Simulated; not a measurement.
# CdTeN2: the cost of one run

Computed with an electronic-structure code (DFT PBE+D3(BJ), scalar-relativistic, plane waves, PAW, unless a step's input says otherwise).

13 further runs of the same task are left out: 13 set aside as unsound or not needed. Runs told in other sessions of the task aren't counted.

## (1) The starting structure

The structure is monoclinic, space group Cm (No. 8). Conventional cell: a = 8.105 Å, b = 4.680 Å, c = 18.530 Å, α = 90.00°, β = 90.00°, γ = 90.00°. Around Cd (site symmetry m) lie 2 N at 1.93 to 2.84 Å and 3 Te at 2.75 Å. Te (site symmetry m) has 1 N at 2.34 Å and 3 Cd at 2.75 Å in its first shell of neighbours. Around N (site symmetry m) lie 1 N at 1.12 Å and 1 Cd at 1.93 Å. N (site symmetry m) has 1 N at 1.12 Å in its first shell of neighbours.

As a file:

```xyz
4
Lattice="4.6795 0.0000 0.0000 -2.3398 4.0526 0.0000 0.0000 0.0000 18.5300" Properties=species:S:1:pos:R:3 pbc="T T T"
Cd    0.0000    2.7017    4.5300
Te    2.3398    1.3509    4.0000
N    -1.1699    2.0263    5.9100
N    -1.1699    2.0263    7.0300
```

This is the geometry of the first run shown, built on a cell relaxed beforehand with the same method.

## (2) Plan of the line

Atoms count from 1 in the order of the input.

N2 stands on one site of a rigid substrate while its tilt and height are varied at a fixed bond length.

The axes are (1) tilt of the N3-N4 axis from the surface normal: 7 values from 0 to 90 °; (2) height of N3 above the plane of Cd1: 6 values from 1.38 to 2.93 Å.

Nothing else is relaxed. Points are written as (first, second).

## (3) Point (0°, 1.38 Å)

The cell repeats along c, and a dipole correction in the vacuum removes the field between the copies.

input.yaml

```yaml
crystal:
  lattice:
    - [4.6795456518, 0.0, 0.0]
    - [-2.3397728259, 4.0526054126, 0.0]
    - [0.0, 0.0, 18.5299552289]
  atoms:
    - { symbol: Cd, position: [0.3333333333, 0.6666666667, 0.2444666041] }
    - { symbol: Te, position: [0.6666666667, 0.3333333333, 0.2158666845] }
    - { symbol: "N", position: [0.0, 0.5, 0.3189406103] }
    - { symbol: "N", position: [0.0, 0.5, 0.3793832819] }
basis:
  ecutwfc: 420
kpoints:
  mp_grid: { grid: [6, 6, 1] }
hamiltonian:
  xc: pbe
  pseudopotentials: { kind: paw, paw: { folder: soft_1 } }
  dispersion: d3bj
scf:
  occupations: { method: gaussian, width: 0.05 }
output:
  forces: true
  eigenvalues: true
efield:
  axis: 3
  dipole_correction: true
  ramp_width: 0.04
```

Launch:

```console
dft run input.yaml --threads 1 --pin off --max-ram 3072MiB --backend cpu --events-out ev --progress --plain --runs-dir out
```

Q: Estimate wall time and peak memory on 1 thread of Intel Xeon 6975P-C (Granite Rapids), shared host.

About 7.5 s, with a peak of 0.54 GiB.
